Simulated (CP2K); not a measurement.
# InSiH3OF (SMILES [F][In][O][SiH3]): UPBE/DZVP-MOLOPT-SR-GTH (core potential)

What is the vertical doublet–quartet gap of InSiH3OF at UPBE/DZVP-MOLOPT-SR-GTH (core potential)? 

The calculation is run with CP2K 2026.2.

1 further run of the same task is left out (set aside as unsound or not needed).

## Step 1: The system as given

InSiH3OF: 7 atoms, total charge 0, spin state doublet. As SMILES, `[F][In][O][SiH3]`. The shape is that of a PBE0-D4/def2-TZVP optimisation. This is one conformer, not always the lowest.

Bond lengths: F1–In2 1.963 Å, In2–O3 1.987 Å, O3–Si4 1.637 Å, Si4–H5 1.488 Å, Si4–H6 1.490 Å, Si4–H7 1.490 Å. Angles: F1–In2–O3 115.7°, In2–O3–Si4 134.9°, O3–Si4–H5 108.3°, O3–Si4–H6 111.6°, O3–Si4–H7 111.5°, H5–Si4–H6 108.7°, H5–Si4–H7 108.7°, H6–Si4–H7 107.9°.

## Step 2: The energy at UPBE/DZVP-MOLOPT-SR-GTH (core potential)

Contents of molecule.xyz:

```xyz
7

F     -0.133500    -2.447500     1.820600
In    -0.761200    -2.248400    -0.028200
O     -0.475400    -0.461700    -0.849100
Si     0.186800     0.948700    -0.346200
H      0.075900     1.937000    -1.452700
H     -0.518200     1.488800     0.850500
H      1.625500     0.783000     0.005100
```

Contents of run.inp:

```
&GLOBAL
    PROJECT_NAME run
    RUN_TYPE ENERGY
    PRINT_LEVEL MEDIUM
&END

&FORCE_EVAL
    METHOD Quickstep
    &DFT
        BASIS_SET_FILE_NAME BASIS_MOLOPT
        POTENTIAL_FILE_NAME GTH_POTENTIALS
        MULTIPLICITY 2
        LSD T
        &QS
            METHOD GPW
            EPS_DEFAULT 1.0E-10
        &END
        # plane-wave cutoff in Ry
        &MGRID
            CUTOFF 400
            REL_CUTOFF 50
            NGRIDS 4
        &END
        # cluster boundary conditions
        &POISSON
            PERIODIC NONE
            POISSON_SOLVER MULTIPOLE
        &END
        &SCF
            SCF_GUESS ATOMIC
            EPS_SCF 1.0E-05
            MAX_SCF 40
            &OT
                MINIMIZER DIIS
                PRECONDITIONER FULL_ALL
            &END
            &OUTER_SCF
                EPS_SCF 1.0E-05
                MAX_SCF 2
            &END
        &END
        &XC
            &XC_FUNCTIONAL PBE
            &END
        &END
        # extra output
        &PRINT
            &MOMENTS
                PERIODIC F
                REFERENCE COM
                MAX_MOMENT 1
            &END
            &MO_CUBES
                NLUMO 2
                NHOMO -1
                WRITE_CUBE F
            &END
            &HIRSHFELD OFF
            &END
        &END
    &END
    # structure
    &SUBSYS
        # vacuum box
        &CELL
            ABC 9.4 11.4 10.3
            PERIODIC NONE
        &END
        &TOPOLOGY
            COORD_FILE_NAME molecule.xyz
            COORD_FILE_FORMAT XYZ
            &CENTER_COORDINATES
            &END
        &END
        &KIND F
            BASIS_SET DZVP-MOLOPT-SR-GTH-q7
            POTENTIAL GTH-PBE-q7
        &END
        &KIND In
            BASIS_SET DZVP-MOLOPT-SR-GTH-q13
            POTENTIAL GTH-PBE-q13
        &END
        &KIND O
            BASIS_SET DZVP-MOLOPT-SR-GTH-q6
            POTENTIAL GTH-PBE-q6
        &END
        &KIND Si
            BASIS_SET DZVP-MOLOPT-SR-GTH-q4
            POTENTIAL GTH-PBE-q4
        &END
        &KIND H
            BASIS_SET DZVP-MOLOPT-SR-GTH-q1
            POTENTIAL GTH-PBE-q1
        &END
    &END
&END
```

Command:

```bash
$ OMP_NUM_THREADS=1 cp2k.psmp run.inp > run.out
```

Output:

```text
CP2K| version string:                                       CP2K version 2026.2
[...]
 GLOBAL| Method name                                                        CP2K
[...]
 GLOBAL| Run type                                                         ENERGY
[...]
 DFT| Spin unrestricted (spin-polarized) Kohn-Sham calculation               UKS
 DFT| Multiplicity                                                             2
[...]
 DFT| Charge                                                                   0
[...]
 FUNCTIONAL| PBE:
 QS| Method:                                                                 GPW
[...]
 QS| Density cutoff [a.u.]:                                                200.0
[...]
 QS| Relative density cutoff [a.u.]:                                        25.0
[...]
                             - Atoms:                                          7
[...]
                             - Spherical basis functions:                     79
[...]
 Number of electrons:                                                         17
[...]
     1 OT DIIS     0.15E+00    2.7     0.06561040      -100.4232030706 -1.00E+02
[...]
    29 OT DIIS     0.15E+00    2.9     0.00000843      -102.2625856502 -1.23E-07
  *** SCF run converged in    29 steps ***
[...]
  Overlap energy of the core charge distribution:               0.00000003554214
  Self energy of the core charge distribution:               -210.27903487929092
  Core Hamiltonian energy:                                     61.96695921518985
  Hartree energy:                                              63.92249915604446
  Exchange-correlation energy:                                -17.87300917771321
  Total energy:                                              -102.26258565022769
[...]
                     Mulliken Population Analysis
 #  Atom  Element  Kind  Atomic population (alpha,beta) Net charge  Spin moment
       1     F        1         3.763512     3.643026    -0.406538     0.120486
       2     In       2         6.512974     5.767565     0.719461     0.745409
       3     O        3         3.305989     3.211302    -0.517291     0.094688
       4     Si       4         1.993160     1.963621     0.043219     0.029539
       5     H        5         0.477406     0.466246     0.056347     0.011160
       6     H        5         0.473484     0.474132     0.052384    -0.000649
       7     H        5         0.473475     0.474108     0.052417    -0.000633
 # Total charge and spin       17.000000    16.000000     0.000000     1.000000
[...]
  Dipole moment [Debye]
    X= -0.1123572E+01 Y= -0.1439182E+01 Z= -0.1736450E+01  Total=      2.5197055
[...]
 HOMO - LUMO gap [eV] :    1.648372
 ENERGY| Total FORCE_EVAL ( QS ) energy [hartree]           -102.262585650227692
[...]
```

Wall time 88 s (1 thread of Arm Neoverse V1, shared host); peak memory 1.1 GiB.

## Step 3: The quartet, same level

Contents of molecule.inp:

```
&FORCE_EVAL
   METHOD Quickstep
   &DFT
      BASIS_SET_FILE_NAME BASIS_MOLOPT
      POTENTIAL_FILE_NAME GTH_POTENTIALS
      MULTIPLICITY 4
      UKS T
      &QS
         METHOD GPW
         EPS_DEFAULT 1.0E-10
      &END
      &MGRID
         CUTOFF 400
         REL_CUTOFF 50
         NGRIDS 4
      &END
      &POISSON
         PERIODIC NONE
         POISSON_SOLVER MULTIPOLE
      &END
      &SCF
         SCF_GUESS ATOMIC
         EPS_SCF 1.0E-05
         MAX_SCF 40
         &OT
            MINIMIZER DIIS
            PRECONDITIONER FULL_ALL
         &END
         &OUTER_SCF
            EPS_SCF 1.0E-05
            MAX_SCF 2
         &END
      &END
      &XC
         &XC_FUNCTIONAL PBE
         &END
      &END
      &PRINT
         &MOMENTS
            PERIODIC F
            REFERENCE COM
            MAX_MOMENT 1
         &END
         &MO_CUBES
            NLUMO 2
            NHOMO -1
            WRITE_CUBE F
         &END
         &HIRSHFELD OFF
         &END
      &END
   &END
   &SUBSYS
      &CELL
         ABC 9.4 11.4 10.3
         PERIODIC NONE
      &END
      &COORD
         F     -0.133500    -2.447500     1.820600
         In    -0.761200    -2.248400    -0.028200
         O     -0.475400    -0.461700    -0.849100
         Si     0.186800     0.948700    -0.346200
         H      0.075900     1.937000    -1.452700
         H     -0.518200     1.488800     0.850500
         H      1.625500     0.783000     0.005100
      &END
      &TOPOLOGY
         &CENTER_COORDINATES
         &END
      &END
      &KIND F
         BASIS_SET DZVP-MOLOPT-SR-GTH-q7
         POTENTIAL GTH-PBE-q7
      &END
      &KIND In
         BASIS_SET DZVP-MOLOPT-SR-GTH-q13
         POTENTIAL GTH-PBE-q13
      &END
      &KIND O
         BASIS_SET DZVP-MOLOPT-SR-GTH-q6
         POTENTIAL GTH-PBE-q6
      &END
      &KIND Si
         BASIS_SET DZVP-MOLOPT-SR-GTH-q4
         POTENTIAL GTH-PBE-q4
      &END
      &KIND H
         BASIS_SET DZVP-MOLOPT-SR-GTH-q1
         POTENTIAL GTH-PBE-q1
      &END
   &END
&END

&GLOBAL
   PROJECT molecule
   RUN_TYPE ENERGY
   PRINT_LEVEL MEDIUM
&END
```

Command:

```bash
$ OMP_NUM_THREADS=1 cp2k.psmp -i molecule.inp > molecule.out 2>&1
```

Output:

```text
CP2K| version string:                                       CP2K version 2026.2
[...]
 GLOBAL| Method name                                                        CP2K
[...]
 GLOBAL| Run type                                                         ENERGY
[...]
 DFT| Spin unrestricted (spin-polarized) Kohn-Sham calculation               UKS
 DFT| Multiplicity                                                             4
[...]
 DFT| Charge                                                                   0
[...]
 FUNCTIONAL| PBE:
 QS| Method:                                                                 GPW
[...]
 QS| Density cutoff [a.u.]:                                                200.0
[...]
 QS| Relative density cutoff [a.u.]:                                        25.0
[...]
                             - Atoms:                                          7
[...]
                             - Spherical basis functions:                     79
[...]
 Number of electrons:                                                         18
[...]
     1 OT DIIS     0.15E+00    2.6     0.06899298      -100.4066793000 -1.00E+02
[...]
    26 OT DIIS     0.15E+00    2.9     0.00000663      -102.0686432638 -1.27E-07
  *** SCF run converged in    26 steps ***
[...]
  Overlap energy of the core charge distribution:               0.00000003554214
  Self energy of the core charge distribution:               -210.27903487929092
  Core Hamiltonian energy:                                     61.94789437375706
  Hartree energy:                                              64.04252018147967
  Exchange-correlation energy:                                -17.78002297525122
  Total energy:                                              -102.06864326376325
[...]
                     Mulliken Population Analysis
 #  Atom  Element  Kind  Atomic population (alpha,beta) Net charge  Spin moment
       1     F        1         3.810287     3.503493    -0.313781     0.306794
       2     In       2         7.331017     5.505554     0.163429     1.825464
       3     O        3         3.440607     2.851904    -0.292511     0.588703
       4     Si       4         1.933385     1.858377     0.208238     0.075008
       5     H        5         0.467005     0.468338     0.064656    -0.001333
       6     H        5         0.507250     0.409277     0.083473     0.097974
       7     H        5         0.510447     0.403057     0.086495     0.107390
 # Total charge and spin       18.000000    15.000000     0.000000     3.000000
[...]
  Dipole moment [Debye]
    X=  0.1155928E+01 Y=  0.4712557E+01 Z= -0.1351100E+01  Total=      5.0368472
[...]
 HOMO - LUMO gap [eV] :    0.223314
 ENERGY| Total FORCE_EVAL ( QS ) energy [hartree]           -102.068643263763249
[...]
```

It took 3.3 min on 1 thread of Arm Neoverse V1, shared host; peak memory 1.1 GiB.

## Step 4: Summary of results

Level: UPBE/DZVP-MOLOPT-SR-GTH (core potential).

```
                                        quantity          value
                           doublet: total energy  -102.26259 Eh
                          doublet: dipole moment         2.52 D
     doublet: HOMO energy (highest over α and β)       -6.33 eV
      doublet: LUMO energy (lowest over α and β)       -5.35 eV
                                   doublet: ⟨S²⟩          0.752
                           quartet: total energy  -102.06864 Eh
                          quartet: dipole moment         5.04 D
     quartet: HOMO energy (highest over α and β)       -2.31 eV
                                   quartet: ⟨S²⟩          3.756
vertical energy of the quartet above the doublet       5.277 eV
```

In words: At this shape the quartet lies 5.28 eV (509 kJ/mol) above the doublet.
